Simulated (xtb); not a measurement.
# C5H10AlNS (AlEt2(NCS)): GFN2-xTB (ALPB acetone, surface grid tight)

We compute a structure relaxation of C5H10AlNS (AlEt2(NCS)). 

Program for the calculation: xtb 6.7.1.

1 further run of the same task is left out (set aside as unsound or not needed).

**1. The system as given**

C5H10AlNS has 18 atoms, charge 0, and is taken as a singlet. SMILES: `C[CH2][Al]([CH2]C)[N]=C=S`. Geometry: optimised at GFN2-xTB. This is one conformer, not always the lowest. The run starts from this shape.

Some bond lengths: Al1–C2 2.004 Å, C2–C3 1.538 Å, Al1–C9 2.004 Å, C9–C10 1.538 Å, Al1–N16 1.810 Å, N16–C17 1.196 Å, C17–S18 1.555 Å, C2–H4 1.098 Å, C2–H5 1.099 Å, C3–H6 1.090 Å, C3–H7 1.090 Å, C3–H8 1.090 Å, C9–H11 1.098 Å, C9–H12 1.099 Å, C10–H13 1.090 Å, C10–H14 1.090 Å. Some angles: Al1–C2–C3 111.6°, C2–Al1–C9 129.6°, C2–Al1–N16 115.2°, C9–Al1–N16 115.3°, Al1–C9–C10 111.6°, Al1–N16–C17 179.3°, N16–C17–S18 179.9°, Al1–C2–H4 110.9°, Al1–C2–H5 111.3°, C3–C2–H4 109.4°.

**2. A structure relaxation at GFN2-xTB (ALPB acetone, surface grid tight)**

Input file xcontrol:

```
$gbsa
   gbsagrid=tight
$end
```

Input file coord:

```
$coord
      0.236612608064      0.385050595154     -0.031104892011  al
      3.938227038243      0.139726349655      0.727601249765  c
      4.583474023496     -2.329030756818      2.119214465200  c
      4.567808193923      1.756651610930      1.866860438518  h
      5.071835945883      0.236480327236     -1.010096408135  h
      6.612869805993     -2.500693477979      2.431227145637  h
      3.639574721507     -2.403731630524      3.947732360649  h
      3.960034477721     -3.961621847665      1.029163744732  h
     -1.860983390270      3.430552114862     -0.848619310786  c
     -4.399717055137      2.688494460244     -2.052979564532  c
     -0.841079303548      4.708101461415     -2.127831616329  h
     -2.237549115124      4.565124782826      0.849526379326  h
     -5.569722087938      4.346710237342     -2.408437048574  h
     -4.100875765789      1.712847759361     -3.841321882572  h
     -5.446115102126      1.415933990660     -0.817249857117  h
     -1.460172479237     -2.584937468614      0.026475063006  n
     -2.604666209355     -4.534700192219      0.052383208175  c
     -4.089537409041     -7.070958315863      0.087475422309  s
$end
```

Run with:

```bash
$ xtb coord --gfn 2 --input xcontrol --alpb acetone -c 0 -o --parallel 1 | tee coord.out
```

Standard output:

```text
* xtb version 6.7.1
[...]
      * Solvation model:               ALPB
        Solvent                        acetone
[...]
        Solvent mass                       5.8080E+01 g/mol
[...]
          :  # basis functions                  54          :
[...]
          :  # electrons                        44          :
[...]
          :  Hamiltonian                  GFN2-xTB          :
[...]
          :  net charge                          0          :
          :  unpaired electrons                  0          :
[...]
   *** convergence criteria satisfied after 13 iterations ***
[...]
   *** GEOMETRY OPTIMIZATION CONVERGED AFTER 4 ITERATIONS ***
[...]
   *** convergence criteria satisfied after 3 iterations ***
[...]
         ::                     SUMMARY                     ::
         :::::::::::::::::::::::::::::::::::::::::::::::::::::
         :: total energy             -23.052880926249 Eh    ::
         :: total w/o Gsasa/hb       -23.037453986774 Eh    ::
         :: gradient norm              0.000994653355 Eh/a0 ::
         :: HOMO-LUMO gap              3.320551077998 eV    ::
         ::.................................................::
         :: SCC energy               -23.386671785841 Eh    ::
         :: -> isotropic ES            0.037240592901 Eh    ::
         :: -> anisotropic ES          0.004264449689 Eh    ::
         :: -> anisotropic XC          0.009831960418 Eh    ::
         :: -> dispersion             -0.011121994992 Eh    ::
         :: -> Gsolv                  -0.017585025569 Eh    ::
         ::    -> Gelec               -0.002158086094 Eh    ::
         ::    -> Gsasa               -0.020777575205 Eh    ::
         ::    -> Ghb                 -0.000573505533 Eh    ::
         ::    -> Gshift               0.005924141264 Eh    ::
[...]
        22        2.0000           -0.3685868             -10.0298 (HOMO)
        23                         -0.2465588              -6.7092 (LUMO)
[...]
     #   Z          covCN         q      C6AA      α(0)
     1  13 al       2.513     0.320    96.498    20.175
     2   6 c        3.655    -0.157    23.881     7.016
     3   6 c        3.771    -0.101    22.471     6.755
     4   1 h        0.924     0.059     2.213     2.326
     5   1 h        0.923     0.059     2.208     2.324
     6   1 h        0.924     0.042     2.428     2.437
     7   1 h        0.925     0.041     2.439     2.442
     8   1 h        0.925     0.049     2.328     2.386
     9   6 c        3.655    -0.157    23.880     7.015
    10   6 c        3.771    -0.101    22.471     6.755
    11   1 h        0.924     0.059     2.213     2.326
    12   1 h        0.923     0.059     2.209     2.324
    13   1 h        0.924     0.042     2.427     2.436
    14   1 h        0.925     0.041     2.430     2.438
[...]
     #   Z sym  total        # sym  WBO       # sym  WBO       # sym  WBO
 ---------------------------------------------------------------------------
     1  13 al   3.573 --     2 c    1.000     9 c    1.000    16 n    0.938
     2   6 c    3.943 --     1 al   1.000     3 c    0.987     4 h    0.920
                             5 h    0.918
     3   6 c    3.994 --     2 c    0.987     6 h    0.983     7 h    0.977
                             8 h    0.972
     4   1 h    0.996 --     2 c    0.920
     5   1 h    0.996 --     2 c    0.918
     6   1 h    0.996 --     3 c    0.983
     7   1 h    0.998 --     3 c    0.977
     8   1 h    0.997 --     3 c    0.972
     9   6 c    3.943 --     1 al   1.000    10 c    0.987    11 h    0.919
                            12 h    0.919
    10   6 c    3.995 --     9 c    0.987    13 h    0.983    14 h    0.977
[...]
molecular dipole:
                 x           y           z       tot (Debye)
 q only:        0.990       1.719      -0.031
   full:        0.981       1.704      -0.035       4.998
molecular quadrupole (traceless):
[...]
          | TOTAL ENERGY              -23.052880926249 Eh   |
          | GRADIENT NORM               0.000994653355 Eh/α |
          | HOMO-LUMO GAP               3.320551077998 eV   |
           -------------------------------------------------
[...]
```

Standard error:

```text
normal termination of xtb
```

Wall time 0.21 s (1 thread of Intel Xeon at 2.70GHz, shared host).

Step by step:

| step | energy from the first frame kept (eV) |
| --- | --- |
| 0 | 0.0000 |
| 1 | -0.0028 |
| 2 | -0.0038 |
| 3 | -0.0039 |

After the run. Some bond lengths: Al1–C2 2.004 Å, C2–C3 1.540 Å, Al1–C9 2.004 Å, C9–C10 1.540 Å, Al1–N16 1.825 Å, N16–C17 1.193 Å, C17–S18 1.561 Å, C2–H4 1.099 Å, C2–H5 1.099 Å, C3–H6 1.090 Å, C3–H7 1.090 Å, C3–H8 1.090 Å, C9–H11 1.099 Å, C9–H12 1.099 Å, C10–H13 1.090 Å, C10–H14 1.090 Å. Some angles: Al1–C2–C3 112.6°, C2–Al1–C9 130.9°, C2–Al1–N16 114.5°, C9–Al1–N16 114.6°, Al1–C9–C10 112.5°, Al1–N16–C17 179.3°, N16–C17–S18 179.8°, Al1–C2–H4 110.3°, Al1–C2–H5 110.9°, C3–C2–H4 109.3°.

**3. Summary of results**

At GFN2-xTB (ALPB acetone, surface grid tight):

```
                      quantity          value
       total energy at the end   -23.05288 Eh
                 dipole moment         5.00 D
                   HOMO energy      -10.03 eV
                   LUMO energy       -6.71 eV
                 HOMO–LUMO gap        3.32 eV
             dispersion energy  -29.20 kJ/mol
    solvent term in the energy   -46.2 kJ/mol
mean polarisability (D4 model)    108.3 bohr³
```

What this shows: At the final geometry: Some bond lengths: Al1–C2 2.004 Å, C2–C3 1.540 Å, Al1–C9 2.004 Å, C9–C10 1.540 Å, Al1–N16 1.825 Å, N16–C17 1.193 Å, C17–S18 1.561 Å, C2–H4 1.099 Å, C2–H5 1.099 Å, C3–H6 1.090 Å, C3–H7 1.090 Å, C3–H8 1.090 Å, C9–H11 1.099 Å, C9–H12 1.099 Å, C10–H13 1.090 Å, C10–H14 1.090 Å. Some angles: Al1–C2–C3 112.6°, C2–Al1–C9 130.9°, C2–Al1–N16 114.5°, C9–Al1–N16 114.6°, Al1–C9–C10 112.5°, Al1–N16–C17 179.3°, N16–C17–S18 179.8°, Al1–C2–H4 110.3°, Al1–C2–H5 110.9°, C3–C2–H4 109.3°. The optimisation took 4 steps and changed the energy by -0.004 eV. Mulliken charges run from -0.26 on S18 to +0.32 on Al1.
